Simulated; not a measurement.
# CBCl3O: the cost of one run

Method: the levels named in each step.

### Step 1. Starting point

Bond lengths: Cl1–B2 1.726 Å, B2–Cl3 1.727 Å, B2–Cl4 1.717 Å, C5–O6 1.131 Å. Angles: Cl1–B2–Cl3 119.2°, Cl1–B2–Cl4 120.4°, Cl3–B2–Cl4 120.3°.

Structure file:

```xyz
6

Cl    0.6219    1.2293   -0.5988
B    -0.1123    0.2683    0.6328
Cl   -0.3960   -1.4094    0.3368
Cl   -0.5590    0.9721    2.1342
C    -0.0928   -0.8316   -2.4386
O     0.8821   -1.3158   -2.7442
```

### Step 2. A rough first relaxation, PBE-D4/def2-SVP

This run stands in another session on the same molecule. It ended at:

```xyz
6

Cl    1.1212    1.2191   -0.1753
B     0.0017    0.2814    0.7961
Cl    0.0829   -1.4706    0.7797
Cl   -1.1902    1.0942    1.7893
C    -0.2505   -0.8422   -2.6427
O     0.5789   -1.3688   -3.2248
```

### Step 3. Relaxation, PBE0-D4/def2-TZVPP

Contents of input.yaml:

```yaml
crystal:
  periodic: [false, false, false]
  atoms:
    - { symbol: Cl, position_ang: [1.1211505, 1.21908217, -0.17532918] }
    - { symbol: B, position_ang: [0.00171747, 0.28135597, 0.79606179] }
    - { symbol: Cl, position_ang: [0.08294874, -1.47056086, 0.77970571] }
    - { symbol: Cl, position_ang: [-1.19024157, 1.09415846, 1.78931551] }
    - { symbol: C, position_ang: [-0.25049941, -0.84217482, -2.64274017] }
    - { symbol: O, position_ang: [0.57891427, -1.36883092, -3.22479366] }
basis:
  gaussian: { orbitals: def2-TZVPP }
hamiltonian:
  xc: pbe0
  dispersion: d4
relax:
  f_tol: 0.002
  max_steps: 150
```

Launch:

```bash
$ dft run input.yaml --threads 4 --pin off --max-ram 10240MiB --backend cpu --events-out ev --progress --plain --runs-dir out
```

**Question.** How long does this run take on 4 threads of Arm Neoverse V1, shared host, and how much memory does it need?

About 3.6 min, with a peak of 0.69 GiB.
